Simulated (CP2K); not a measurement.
# B3LYP/cc-pVDZ run of C3H10Si (trimethylsilane)

What is the energy change on altering one bond length of C3H10Si (trimethylsilane) at B3LYP/cc-pVDZ? 

Program for the calculation: CP2K 2026.2.

**1. The structure to begin with**

C3H10Si has 14 atoms, charge 0, and is taken as a singlet. As SMILES, `C[SiH](C)C`. The shape is that of a PBE0-D4/def2-TZVP optimisation.

Bond lengths: C1–Si2 1.874 Å, Si2–C3 1.874 Å, Si2–C4 1.874 Å, C1–H5 1.093 Å, C1–H6 1.093 Å, C1–H7 1.094 Å, Si2–H8 1.494 Å, C3–H9 1.094 Å, C3–H10 1.093 Å, C3–H11 1.093 Å, C4–H12 1.093 Å, C4–H13 1.094 Å, C4–H14 1.093 Å. Some angles: C1–Si2–C3 110.3°, C1–Si2–C4 110.3°, C3–Si2–C4 110.3°, C1–Si2–H8 108.6°, C3–Si2–H8 108.6°, C4–Si2–H8 108.6°, Si2–C1–H5 111.2°, Si2–C1–H6 111.1°, Si2–C1–H7 110.9°, Si2–C3–H9 110.9°.

**2. The energy at B3LYP/cc-pVDZ**

Input file molecule.inp:

```
&GLOBAL
  PROJECT molecule
  RUN_TYPE ENERGY
  PRINT_LEVEL MEDIUM
&END
&FORCE_EVAL
  METHOD QS
  &DFT
    BASIS_SET_FILE_NAME ./cc_pvdz.basis
    POTENTIAL_FILE_NAME POTENTIAL
    CHARGE 0
    MULTIPLICITY 1
    &QS
      METHOD GAPW
      EPS_DEFAULT 1.0E-10
    &END
    &MGRID
      CUTOFF 280
      REL_CUTOFF 50
      NGRIDS 4
    &END
    &POISSON
      PERIODIC NONE
      POISSON_SOLVER MULTIPOLE
    &END
    &SCF
      SCF_GUESS ATOMIC
      EPS_SCF 1.0E-07
      MAX_SCF 150
      ADDED_MOS 3
      &DIAGONALIZATION
        ALGORITHM STANDARD
      &END
      &MIXING
        METHOD DIRECT_P_MIXING
        ALPHA 0.4
      &END
    &END
    &XC
      &XC_FUNCTIONAL
        &HYB_GGA_XC_B3LYP
        &END
      &END
      &HF
        FRACTION 0.2
        &SCREENING
          EPS_SCHWARZ 1.0E-10
          SCREEN_ON_INITIAL_P F
        &END
        &INTERACTION_POTENTIAL
          POTENTIAL_TYPE COULOMB
        &END
        &MEMORY
          MAX_MEMORY 1050
        &END
      &END
    &END
    &PRINT
      &MOMENTS
        PERIODIC F
        REFERENCE COM
        MAX_MOMENT 1
      &END
      &MO ON
        ENERGIES T
        OCCUPATION_NUMBERS T
        NDIGITS 6
        &EACH
          QS_SCF 0
        &END
        ADD_LAST NUMERIC
      &END
      &LOWDIN ON
      &END
      &HIRSHFELD OFF
      &END
    &END
  &END
  &SUBSYS
    &CELL
      ABC [angstrom] 10.9 11.5 10.7
      PERIODIC NONE
    &END
    &COORD
      C     -0.956800     1.082600    -1.038400
      Si    -0.338800    -0.014600     0.348900
      C      1.239400     0.684100     1.077800
      C     -0.051300    -1.756700    -0.277600
      H     -1.888100     0.697200    -1.460900
      H     -1.145900     2.098700    -0.683100
      H     -0.221600     1.141300    -1.845900
      H     -1.379500    -0.059300     1.420400
      H      2.029000     0.733500     0.322800
      H      1.601800     0.063500     1.901200
      H      1.081800     1.694100     1.464300
      H     -0.968800    -2.184000    -0.689800
      H      0.706900    -1.767300    -1.065700
      H      0.291900    -2.413100     0.526000
    &END
    &TOPOLOGY
      &CENTER_COORDINATES
      &END
    &END
    &KIND C
      BASIS_SET cc-pVDZ
      POTENTIAL ALL
      LEBEDEV_GRID 194
      RADIAL_GRID 100
    &END
    &KIND Si
      BASIS_SET cc-pVDZ
      POTENTIAL ALL
      LEBEDEV_GRID 194
      RADIAL_GRID 100
    &END
    &KIND H
      BASIS_SET cc-pVDZ
      POTENTIAL ALL
      LEBEDEV_GRID 194
      RADIAL_GRID 100
    &END
  &END
&END
```

The run is started by

```
$ OMP_NUM_THREADS=1 cp2k.psmp molecule.inp > molecule.out
```

Output:

```text
CP2K| version string:                                       CP2K version 2026.2
[...]
 GLOBAL| Method name                                                        CP2K
[...]
 GLOBAL| Run type                                                         ENERGY
[...]
 DFT| Spin restricted Kohn-Sham (RKS) calculation                            RKS
 DFT| Multiplicity                                                             1
[...]
 DFT| Charge                                                                   0
[...]
 FUNCTIONAL| HYB_GGA_XC_B3LYP:
[...]
 QS| Method:                                                                GAPW
[...]
 QS| Density cutoff [a.u.]:                                                140.0
[...]
 QS| Relative density cutoff [a.u.]:                                        25.0
[...]
                             - Atoms:                                         14
[...]
                             - Spherical basis functions:                    110
[...]
 Number of electrons:                                                         42
[...]
     1 P_Mix/Diag. 0.40E+00    9.6     0.90426273      -410.3638973663 -4.10E+02
[...]
    14 DIIS/Diag.  0.87E-07    1.8     0.00000010      -409.8762358960 -6.25E-13
  *** SCF run converged in    14 steps ***
[...]
  Overlap energy of the core charge distribution:               0.00000733063900
  Self energy of the core charge distribution:               -227.10338669057509
  Core Hamiltonian energy:                                   -178.72516842571989
  Hartree energy:                                              72.67504624946585
  Exchange-correlation energy:                                -10.77723008528114
  Hartree-Fock Exchange energy:                                -7.90140316206193
[...]
                     Mulliken Population Analysis
 #  Atom  Element  Kind  Atomic population                           Net charge
       1     C        1          6.159825                             -0.159825
       2     Si       2         13.687773                              0.312227
       3     C        1          6.159725                             -0.159725
       4     C        1          6.159715                             -0.159715
       5     H        3          0.968254                              0.031746
       6     H        3          0.968219                              0.031781
       7     H        3          0.972249                              0.027751
       8     H        3          1.106684                             -0.106684
       9     H        3          0.972269                              0.027731
      10     H        3          0.968250                              0.031750
      11     H        3          0.968247                              0.031753
      12     H        3          0.968226                              0.031774
[...]
  Dipole moment [Debye]
    X=  0.4333651E+00 Y=  0.1822258E-01 Z= -0.4457151E+00  Total=      0.6219320
 ENERGY| Total FORCE_EVAL ( QS ) energy [hartree]           -409.876235896020546
[...]
```

It took 35 s on 1 thread of Intel Xeon 6975P-C (Granite Rapids), shared host; peak memory 0.84 GiB.

**3. The distorted shape**

Input file job.inp:

```
&GLOBAL
 PROJECT job
 RUN_TYPE ENERGY
 PRINT_LEVEL MEDIUM
&END
&FORCE_EVAL
 METHOD QS
 &DFT
  BASIS_SET_FILE_NAME ./cc_pvdz.basis
  POTENTIAL_FILE_NAME POTENTIAL
  CHARGE 0
  MULTIPLICITY 1
  &QS
   METHOD GAPW
   EPS_DEFAULT 1.0E-10
  &END
  &MGRID
   CUTOFF 280
   REL_CUTOFF 50
   NGRIDS 4
  &END
  &POISSON
   PERIODIC NONE
   POISSON_SOLVER MULTIPOLE
  &END
  &SCF
   SCF_GUESS ATOMIC
   EPS_SCF 1.0E-06
   MAX_SCF 30
   &OT ON
    MINIMIZER DIIS
    PRECONDITIONER FULL_ALL
   &END
   &OUTER_SCF
    EPS_SCF 1.0E-06
    MAX_SCF 10
   &END
  &END
  &XC
   &XC_FUNCTIONAL
    &HYB_GGA_XC_B3LYP
    &END
   &END
   &HF
    FRACTION 0.2
    &SCREENING
     EPS_SCHWARZ 1.0E-10
     SCREEN_ON_INITIAL_P F
    &END
    &INTERACTION_POTENTIAL
     POTENTIAL_TYPE COULOMB
    &END
    &MEMORY
     MAX_MEMORY 1050
    &END
   &END
  &END
  &PRINT
   &MOMENTS
    PERIODIC F
    REFERENCE COM
    MAX_MOMENT 1
   &END
   &MO_CUBES
    NLUMO 1
    NHOMO -1
    WRITE_CUBE F
   &END
   &LOWDIN ON
   &END
   &HIRSHFELD OFF
   &END
   &MO_MOLDEN ON
    NDIGITS 8
    NLUMO 1
   &END
  &END
 &END
 &SUBSYS
  &CELL
   ABC [angstrom] 11 11.7 11
   PERIODIC NONE
  &END
  &COORD
   UNIT bohr
   C     -1.9832430     2.3567852    -2.3554794
   Si    -0.6402392    -0.0275900     0.6593254
   C      2.3421266     1.2927616     2.0367468
   C     -0.0969430    -3.3196819    -0.5245880
   H     -3.7431449     1.6284847    -3.1538887
   H     -2.3405902     4.2769359    -1.6840597
   H     -0.5939164     2.4677121    -3.8814332
   H     -2.6068772    -0.1120608     2.6841670
   H      3.8342543     1.3861141     0.6100036
   H      3.0269633     0.1199976     3.5927473
   H      2.0443057     3.2013850     2.7671260
   H     -1.8307667    -4.1271619    -1.3035331
   H      1.3358474    -3.3397130    -2.0138811
   H      0.5516111    -4.5600981     0.9939959
  &END
  &TOPOLOGY
   &CENTER_COORDINATES
   &END
  &END
  &KIND C
   BASIS_SET cc-pVDZ
   POTENTIAL ALL
   LEBEDEV_GRID 194
   RADIAL_GRID 100
  &END
  &KIND Si
   BASIS_SET cc-pVDZ
   POTENTIAL ALL
   LEBEDEV_GRID 194
   RADIAL_GRID 100
  &END
  &KIND H
   BASIS_SET cc-pVDZ
   POTENTIAL ALL
   LEBEDEV_GRID 194
   RADIAL_GRID 100
  &END
 &END
&END
```

The run is started by

```
$ OMP_NUM_THREADS=1 cp2k.psmp job.inp > job.out
```

Output:

```text
CP2K| version string:                                       CP2K version 2026.2
[...]
 GLOBAL| Method name                                                        CP2K
[...]
 GLOBAL| Run type                                                         ENERGY
[...]
 DFT| Spin restricted Kohn-Sham (RKS) calculation                            RKS
 DFT| Multiplicity                                                             1
[...]
 DFT| Charge                                                                   0
[...]
 FUNCTIONAL| HYB_GGA_XC_B3LYP:
[...]
 QS| Method:                                                                GAPW
[...]
 QS| Density cutoff [a.u.]:                                                140.0
[...]
 QS| Relative density cutoff [a.u.]:                                        25.0
[...]
                             - Atoms:                                         14
[...]
                             - Spherical basis functions:                    110
[...]
 Number of electrons:                                                         42
[...]
     1 OT DIIS     0.15E+00    9.5     0.30387015      -389.5523020996 -3.90E+02
[...]
     8 OT DIIS     0.15E+00    1.7     0.00000085      -409.8618636463 -2.44E-09
  *** SCF run converged in     8 steps ***
[...]
  Overlap energy of the core charge distribution:               0.00000732383841
  Self energy of the core charge distribution:               -227.10338669057509
  Core Hamiltonian energy:                                   -178.90432962965440
  Hartree energy:                                              72.85196751838555
  Exchange-correlation energy:                                -10.72646885291635
  Hartree-Fock Exchange energy:                                -7.88629329088135
[...]
 WARNING : did not converge in ot_eigensolver
 number of iterations          299  exceeded maximum
 current gradient / target gradient   3.0152235656532298E-005  /    1.0000000000000001E-005
[...]
                     Mulliken Population Analysis
 #  Atom  Element  Kind  Atomic population                           Net charge
       1     C        1          6.237669                             -0.237669
       2     Si       2         13.645081                              0.354919
       3     C        1          6.160830                             -0.160830
       4     C        1          6.160748                             -0.160748
       5     H        3          0.968502                              0.031498
       6     H        3          0.968488                              0.031512
       7     H        3          0.971709                              0.028291
       8     H        3          1.095148                             -0.095148
       9     H        3          0.967218                              0.032782
      10     H        3          0.966117                              0.033883
      11     H        3          0.962515                              0.037485
      12     H        3          0.962473                              0.037527
[...]
  Dipole moment [Debye]
    X=  0.6672467E+00 Y= -0.3245440E+00 Z= -0.5033564E-01  Total=      0.7436939
[...]
 WARNING : did not converge in ot_eigensolver
 number of iterations          299  exceeded maximum
 current gradient / target gradient   3.0152238745272330E-005  /    1.0000000000000001E-005
[...]
 HOMO - LUMO gap [eV] :    8.962533
 ENERGY| Total FORCE_EVAL ( QS ) energy [hartree]           -409.861863646311406
[...]
```

Run time: 79 s. Hardware: 1 thread of Intel Xeon 6975P-C (Granite Rapids), shared host; peak memory 0.9 GiB.

**4. Results**

Level: B3LYP/cc-pVDZ.

| quantity | value |
| --- | --- |
| first shape: total energy | -409.87624 Eh |
| first shape: dipole moment | 0.62 D |
| first shape: HOMO energy | -8.20 eV |
| first shape: LUMO energy | 1.43 eV |
| first shape: HOMO–LUMO gap | 9.63 eV |
| distorted shape: total energy | -409.86186 Eh |
| distorted shape: dipole moment | 0.74 D |
| distorted shape: HOMO energy | -7.59 eV |
| distorted shape: LUMO energy | 1.37 eV |
| distorted shape: HOMO–LUMO gap | 8.96 eV |
| energy change with the C1–Si2 bond stretched from 1.874 to 2.155 Å | 0.391 eV |

With the C1–Si2 bond stretched from 1.874 to 2.155 Å the energy rises by 0.39 eV (37.7 kJ/mol). The first shape isn't relaxed at this level, so the change isn't measured from a minimum.
